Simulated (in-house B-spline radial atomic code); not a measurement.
**Lv²⁹⁺: excited configurations**

Aim: the energies of several excited configurations of Lv²⁹⁺ above a reference configuration, each from its own self-consistent run.

Method: Dirac-Hartree-Fock, average of configuration, Fermi nucleus, basis-set limit. Code: in-house B-spline radial atomic code version 1.

## (1) What is computed

- element: livermorium (Z = 116)
- charge: +29
- electrons: 87
- configuration: [Xe] 4f14 5d10 5f7 6s2
- Hamiltonian: Dirac-Coulomb
- nucleus: Fermi, rms radius 6.123 fm

The outer shells:

[Xe] 4f14 5d10 5f7 6s2
```
[Xe] core
4f [↑↓][↑↓][↑↓][↑↓][↑↓][↑↓][↑↓]
5d [↑↓][↑↓][↑↓][↑↓][↑↓]
5f [↑ ][↑ ][↑ ][↑ ][↑ ][↑ ][↑ ]
6s [↑↓]
```

The boxes draw the filling by Hund's rule, which heavy ions in jj coupling don't follow; these runs average over all states of the configuration.

The configuration is taken from the isoelectronic series, and need not be the lowest at this charge.

Input settings:

```ini
Z = 116
electrons = 87.0
configuration = [Xe] 4f14 5d10 5f7 6s2
hamiltonian = dirac
method = hf
spin_polarised = False
nucleus = fermi
rms_radius = 6.122588435307758
mass_number = 293
atomic_mass = 293.204583
speed_of_light = 137.035999084
```

This reference run was done before. Its total energy is -51863.387178 hartree, and its levels are (the highest eight at most):

```tsv
orbital	occupation	energy (eV)	<r> (bohr)
5s1/2	2	-1719.49	0.4184
5p1/2	2	-1593.54	0.4230
5p3/2	4	-1301.39	0.4988
5d3/2	4	-1111.18	0.5143
5d5/2	6	-1068.37	0.5347
6s1/2	2	-843.08	0.7490
5f5/2	3	-842.46	0.5635
5f7/2	4	-831.99	0.5730
```

## (2) Configuration [Xe] 4f14 5d9 5f7 6s2 9p1

The settings differ from step 1 so:

```diff
@@ -2,3 +2,3 @@
 electrons = 87.0
-configuration = [Xe] 4f14 5d10 5f7 6s2
+configuration = [Xe] 4f14 5d9 5f7 6s2 9p1
 hamiltonian = dirac
```

The program writes no log. Results of the run, from its result record (rounded, main fields):

```text
status: converged
iterations: 9
energy [hartree]: {"total": -51832.2719907, "kinetic": 77371.1591172, "nuclear": -144057.115749, "coulomb": 15539.0364898, "exact_exchange": -685.35184842}
breit [hartree]: {"gaunt": 102.0339, "retardation": -10.15591, "frequency_dependence": -2.969775}
qed [hartree]: {"uehling": -40.73886, "wichmann_kroll": 2.615874}
recoil [hartree]: 0.0441627
orbitals [hartree, bohr; first row names the columns]:
  - ["name", "occ", "eps", "<r>"]
  - ["1s1/2", 2.0, -7825.7099, 0.0091517]
  - ["2s1/2", 2.0, -1652.1209, 0.037474]
  - ["2p1/2", 2.0, -1613.6955, 0.028697]
  - ["2p3/2", 4.0, -1123.9993, 0.042822]
  - ["3s1/2", 2.0, -472.79544, 0.099967]
  - ["3p1/2", 2.0, -453.41205, 0.092009]
  - ["3p3/2", 4.0, -333.38058, 0.11706]
  - ["3d3/2", 4.0, -302.64614, 0.099684]
  - ["3d5/2", 6.0, -283.23617, 0.10634]
  - ["4s1/2", 2.0, -160.56433, 0.21435]
  - ["4p1/2", 2.0, -150.82257, 0.20946]
  - ["4p3/2", 4.0, -115.72359, 0.25347]
  - ["4d3/2", 4.0, -100.5007, 0.24461]
  - ["4d5/2", 6.0, -95.024577, 0.25605]
  - ["5s1/2", 2.0, -64.319009, 0.41739]
  - ["5p1/2", 2.0, -59.665263, 0.42183]
  - ["5p3/2", 4.0, -48.840364, 0.49691]
  - ["4f5/2", 6.0, -75.193338, 0.23463]
  - ["4f7/2", 8.0, -73.575613, 0.2399]
  - ["5d3/2", 3.6, -41.889104, 0.51142]
  - ["5d5/2", 5.4, -40.298563, 0.53138]
  - ["5f5/2", 3.0, -31.93913, 0.55855]
  - ["5f7/2", 4.0, -31.545587, 0.5677]
  - ["6s1/2", 2.0, -31.784218, 0.7431]
  - ["9p1/2", 0.33333, -9.1366495, 2.4473]
  - ["9p3/2", 0.66667, -8.4877689, 2.6355]
sum_r [bohr^k]: {"-1": 1243.173, "1": 26.29618, "2": 18.17252}
energy_minus_base [hartree]: 31.1151869
```

Run time: 2.7 s. Hardware: 1 thread, shared host.

energy_minus_base is the energy less that of the reference run.

## (3) [Xe] 4f14 5d9 5f7 6s2 8p1

The settings differ from step 2 so:

```diff
@@ -2,3 +2,3 @@
 electrons = 87.0
-configuration = [Xe] 4f14 5d9 5f7 6s2 9p1
+configuration = [Xe] 4f14 5d9 5f7 6s2 8p1
 hamiltonian = dirac
```

From the record:

```text
status: converged
iterations: 9
energy [hartree]: {"total": -51835.3531355, "kinetic": 77374.816465, "nuclear": -144076.887798, "coulomb": 15552.119065, "exact_exchange": -685.400867851}
breit [hartree]: {"gaunt": 102.0384, "retardation": -10.15656, "frequency_dependence": -2.970007}
qed [hartree]: {"uehling": -40.73902, "wichmann_kroll": 2.615889}
recoil [hartree]: 0.0441649
orbitals [hartree, bohr; first row names the columns]:
  - ["name", "occ", "eps", "<r>"]
  - ["1s1/2", 2.0, -7825.5418, 0.0091517]
  - ["2s1/2", 2.0, -1651.9585, 0.037474]
  - ["2p1/2", 2.0, -1613.5321, 0.028697]
  - ["2p3/2", 4.0, -1123.8379, 0.042822]
  - ["3s1/2", 2.0, -472.63806, 0.099967]
  - ["3p1/2", 2.0, -453.25442, 0.092009]
  - ["3p3/2", 4.0, -333.22407, 0.11706]
  - ["3d3/2", 4.0, -302.48858, 0.099685]
  - ["3d5/2", 6.0, -283.07894, 0.10634]
  - ["4s1/2", 2.0, -160.41139, 0.21435]
  - ["4p1/2", 2.0, -150.66959, 0.20946]
  - ["4p3/2", 4.0, -115.57201, 0.25348]
  - ["4d3/2", 4.0, -100.34837, 0.24461]
  - ["4d5/2", 6.0, -94.8726, 0.25606]
  - ["5s1/2", 2.0, -64.173158, 0.41742]
  - ["5p1/2", 2.0, -59.519596, 0.42186]
  - ["5p3/2", 4.0, -48.697261, 0.49696]
  - ["4f5/2", 6.0, -75.040634, 0.23465]
  - ["4f7/2", 8.0, -73.423056, 0.23991]
  - ["5d3/2", 3.6, -41.746002, 0.51151]
  - ["5d5/2", 5.4, -40.156114, 0.53148]
  - ["5f5/2", 3.0, -31.797496, 0.55873]
  - ["5f7/2", 4.0, -31.404246, 0.56789]
  - ["6s1/2", 2.0, -31.652068, 0.7433]
  - ["8p1/2", 0.33333, -12.471934, 1.7921]
  - ["8p3/2", 0.66667, -11.442348, 1.9543]
sum_r [bohr^k]: {"-1": 1243.343, "1": 25.62679, "2": 14.82678}
energy_minus_base [hartree]: 28.0340421
```

Wall time 1.7 s (1 thread, shared host).

Radial density 4πr²n(r) and radial functions P(r) = rR(r):

```tsv
r (bohr)	4πr²n	5d5/2	5f7/2	8p3/2
0.00131	118.2	0.0001	0.0000	0.0045
0.00206	164.0	0.0004	0.0000	0.0097
0.00322	204.5	0.0015	0.0000	0.0202
0.00506	221.4	0.0051	0.0001	0.0409
0.00794	202.9	0.0168	0.0003	0.0772
0.0125	180.1	0.0523	0.0017	0.1302
0.0196	208.2	0.1458	0.0079	0.1773
0.0307	235.7	0.3468	0.0344	0.1522
0.0481	198.2	0.6343	0.1277	-0.0220
0.0756	236.6	0.6898	0.3798	-0.2323
0.119	190.7	-0.0425	0.7892	-0.0605
0.186	187.0	-0.9770	0.8684	0.3190
0.292	114.5	-0.1287	-0.1141	-0.1266
0.458	72.40	1.5529	-1.4072	-0.2760
0.719	28.52	1.0817	-1.1816	0.5421
1.13	1.777	0.1474	-0.2560	-0.6190
1.77	0.5219	0.0024	-0.0087	0.5965
2.78	0.1955	0.0000	0.0000	0.4922
4.36	4.838e-05	0.0000	0.0000	0.0082
6.84	3.472e-09	0.0000	0.0000	0.0001
```

On the record's full grid the radial density has clear maxima near r = 0.0051, 0.031, 0.076, 0.19, 2.2 bohr.

## (4) [Xe] 4f14 5d9 5f7 6s2 7d1

The settings differ from step 3 so:

```diff
@@ -2,3 +2,3 @@
 electrons = 87.0
-configuration = [Xe] 4f14 5d9 5f7 6s2 8p1
+configuration = [Xe] 4f14 5d9 5f7 6s2 7d1
 hamiltonian = dirac
```

From the record:

```text
status: converged
iterations: 9
energy [hartree]: {"total": -51838.1437915, "kinetic": 77376.041502, "nuclear": -144094.936, "coulomb": 15566.2127448, "exact_exchange": -685.462038228}
breit [hartree]: {"gaunt": 102.0349, "retardation": -10.15632, "frequency_dependence": -2.969342}
qed [hartree]: {"uehling": -40.73806, "wichmann_kroll": 2.615817}
recoil [hartree]: 0.04417038
orbitals [hartree, bohr; first row names the columns]:
  - ["name", "occ", "eps", "<r>"]
  - ["1s1/2", 2.0, -7825.3762, 0.0091517]
  - ["2s1/2", 2.0, -1651.7797, 0.037474]
  - ["2p1/2", 2.0, -1613.3549, 0.028697]
  - ["2p3/2", 4.0, -1123.6584, 0.042822]
  - ["3s1/2", 2.0, -472.4627, 0.099968]
  - ["3p1/2", 2.0, -453.07807, 0.09201]
  - ["3p3/2", 4.0, -333.05004, 0.11707]
  - ["3d3/2", 4.0, -302.31392, 0.099686]
  - ["3d5/2", 6.0, -282.90493, 0.10634]
  - ["4s1/2", 2.0, -160.24406, 0.21436]
  - ["4p1/2", 2.0, -150.50218, 0.20947]
  - ["4p3/2", 4.0, -115.40654, 0.25349]
  - ["4d3/2", 4.0, -100.18462, 0.24462]
  - ["4d5/2", 6.0, -94.709498, 0.25607]
  - ["5s1/2", 2.0, -64.017562, 0.41747]
  - ["5p1/2", 2.0, -59.364843, 0.42191]
  - ["5p3/2", 4.0, -48.545536, 0.49707]
  - ["4f5/2", 6.0, -74.875496, 0.23466]
  - ["4f7/2", 8.0, -73.258246, 0.23993]
  - ["5d3/2", 3.6, -41.597571, 0.51161]
  - ["5d5/2", 5.4, -40.008812, 0.53159]
  - ["5f5/2", 3.0, -31.650394, 0.55901]
  - ["5f7/2", 4.0, -31.257686, 0.56818]
  - ["6s1/2", 2.0, -31.516686, 0.74373]
  - ["7d3/2", 0.4, -14.756375, 1.4543]
  - ["7d5/2", 0.6, -14.457476, 1.4855]
sum_r [bohr^k]: {"-1": 1243.499, "1": 25.20455, "2": 13.23301}
energy_minus_base [hartree]: 25.2433861
```

Wall time 1.5 s (1 thread, shared host).

## (5) Run with [Xe] 4f14 5d9 5f7 6s2 6d1

The settings differ from step 4 so:

```diff
@@ -2,3 +2,3 @@
 electrons = 87.0
-configuration = [Xe] 4f14 5d9 5f7 6s2 7d1
+configuration = [Xe] 4f14 5d9 5f7 6s2 6d1
 hamiltonian = dirac
```

From the record:

```text
status: converged
iterations: 9
energy [hartree]: {"total": -51845.6705352, "kinetic": 77383.3711517, "nuclear": -144139.486416, "coulomb": 15596.1814277, "exact_exchange": -685.736699008}
breit [hartree]: {"gaunt": 102.0424, "retardation": -10.15765, "frequency_dependence": -2.969341}
qed [hartree]: {"uehling": -40.73735, "wichmann_kroll": 2.615774}
recoil [hartree]: 0.04417549
orbitals [hartree, bohr; first row names the columns]:
  - ["name", "occ", "eps", "<r>"]
  - ["1s1/2", 2.0, -7824.9871, 0.0091517]
  - ["2s1/2", 2.0, -1651.3921, 0.037474]
  - ["2p1/2", 2.0, -1612.9664, 0.028698]
  - ["2p3/2", 4.0, -1123.2724, 0.042822]
  - ["3s1/2", 2.0, -472.0904, 0.099969]
  - ["3p1/2", 2.0, -452.70438, 0.092012]
  - ["3p3/2", 4.0, -332.68112, 0.11707]
  - ["3d3/2", 4.0, -301.94198, 0.099688]
  - ["3d5/2", 6.0, -282.53432, 0.10634]
  - ["4s1/2", 2.0, -159.88977, 0.21437]
  - ["4p1/2", 2.0, -150.14791, 0.20948]
  - ["4p3/2", 4.0, -115.05723, 0.25352]
  - ["4d3/2", 4.0, -99.835402, 0.24465]
  - ["4d5/2", 6.0, -94.361675, 0.2561]
  - ["5s1/2", 2.0, -63.693197, 0.41758]
  - ["5p1/2", 2.0, -59.042448, 0.42203]
  - ["5p3/2", 4.0, -48.232712, 0.49732]
  - ["4f5/2", 6.0, -74.523799, 0.23471]
  - ["4f7/2", 8.0, -72.907181, 0.23997]
  - ["5d3/2", 3.6, -41.289034, 0.51199]
  - ["5d5/2", 5.4, -39.703186, 0.53205]
  - ["5f5/2", 3.0, -31.346897, 0.56002]
  - ["5f7/2", 4.0, -30.955468, 0.56923]
  - ["6s1/2", 2.0, -31.264243, 0.74583]
  - ["6d3/2", 0.4, -22.459966, 0.93653]
  - ["6d5/2", 0.6, -21.876563, 0.96306]
sum_r [bohr^k]: {"-1": 1243.883, "1": 24.70171, "2": 11.85042}
energy_minus_base [hartree]: 17.7166423
```

It took 1.5 s on 1 thread, shared host.

## (6) Configuration [Xe] 4f14 5d10 5f6 6s2 10g1

The settings differ from step 5 so:

```diff
@@ -2,3 +2,3 @@
 electrons = 87.0
-configuration = [Xe] 4f14 5d9 5f7 6s2 6d1
+configuration = [Xe] 4f14 5d10 5f6 6s2 10g1
 hamiltonian = dirac
```

From the record:

```text
status: converged
iterations: 9
energy [hartree]: {"total": -51837.6659204, "kinetic": 77376.9707152, "nuclear": -144062.058348, "coulomb": 15534.3027562, "exact_exchange": -686.881043826}
breit [hartree]: {"gaunt": 102.0638, "retardation": -10.16055, "frequency_dependence": -2.96984}
qed [hartree]: {"uehling": -40.73757, "wichmann_kroll": 2.615786}
recoil [hartree]: 0.04416079
orbitals [hartree, bohr; first row names the columns]:
  - ["name", "occ", "eps", "<r>"]
  - ["1s1/2", 2.0, -7825.6563, 0.0091517]
  - ["2s1/2", 2.0, -1652.0893, 0.037475]
  - ["2p1/2", 2.0, -1613.6538, 0.028698]
  - ["2p3/2", 4.0, -1123.9789, 0.042824]
  - ["3s1/2", 2.0, -472.85184, 0.099971]
  - ["3p1/2", 2.0, -453.46011, 0.092014]
  - ["3p3/2", 4.0, -333.44276, 0.11707]
  - ["3d3/2", 4.0, -302.6985, 0.099686]
  - ["3d5/2", 6.0, -283.29393, 0.10634]
  - ["4s1/2", 2.0, -160.64189, 0.21435]
  - ["4p1/2", 2.0, -150.90203, 0.20945]
  - ["4p3/2", 4.0, -115.79856, 0.25348]
  - ["4d3/2", 4.0, -100.58429, 0.24433]
  - ["4d5/2", 6.0, -95.108214, 0.25574]
  - ["5s1/2", 2.0, -64.439273, 0.41761]
  - ["5p1/2", 2.0, -59.80065, 0.4221]
  - ["5p3/2", 4.0, -48.992462, 0.4971]
  - ["4f5/2", 6.0, -75.265359, 0.23467]
  - ["4f7/2", 8.0, -73.647548, 0.23993]
  - ["5d3/2", 4.0, -41.968673, 0.51194]
  - ["5d5/2", 6.0, -40.377757, 0.532]
  - ["5f5/2", 2.5714, -32.083811, 0.55878]
  - ["5f7/2", 3.4286, -31.69139, 0.56797]
  - ["6s1/2", 2.0, -31.913519, 0.74329]
  - ["10g7/2", 0.44444, -4.9640373, 4.1946]
  - ["10g9/2", 0.55556, -4.9581062, 4.2001]
sum_r [bohr^k]: {"-1": 1243.215, "1": 27.88767, "2": 30.64046}
energy_minus_base [hartree]: 25.7212572
```

Wall time 7.1 s (1 thread, shared host).

## (7) All configurations in order

| net move | configuration | energy above the reference (eV) | largest <r> (bohr) |
| --- | --- | --- | --- |
| 5d → 6d | [Xe] 4f14 5d9 5f7 6s2 6d1 | 482.09 | 0.963 |
| 5d → 7d | [Xe] 4f14 5d9 5f7 6s2 7d1 | 686.91 | 1.49 |
| 5f → 10g | [Xe] 4f14 5d10 5f6 6s2 10g1 | 699.91 | 4.20 |
| 5d → 8p | [Xe] 4f14 5d9 5f7 6s2 8p1 | 762.85 | 1.95 |
| 5d → 9p | [Xe] 4f14 5d9 5f7 6s2 9p1 | 846.69 | 2.64 |

Quantum defects of the promoted electron, δ = n − ζ/√(−2ε) with ζ = 30 and ε its orbital energy in hartree:

| promotion | δ |
| --- | --- |
| 5d → 7d | 1.444 |
| 5f → 10g | 0.476 |
| 5d → 8p | 1.821 |
| 5d → 9p | 1.810 |

**Reading.** The lowest of them is 5d → 6d at 482.09 eV and the highest 5d → 9p at 846.69 eV. Two partly filled shells share a symmetry and can mix in the average, which may lower the energy, for: 5d → 6d; 5d → 7d. These are averages over configurations, without correlation, not spectroscopic levels.
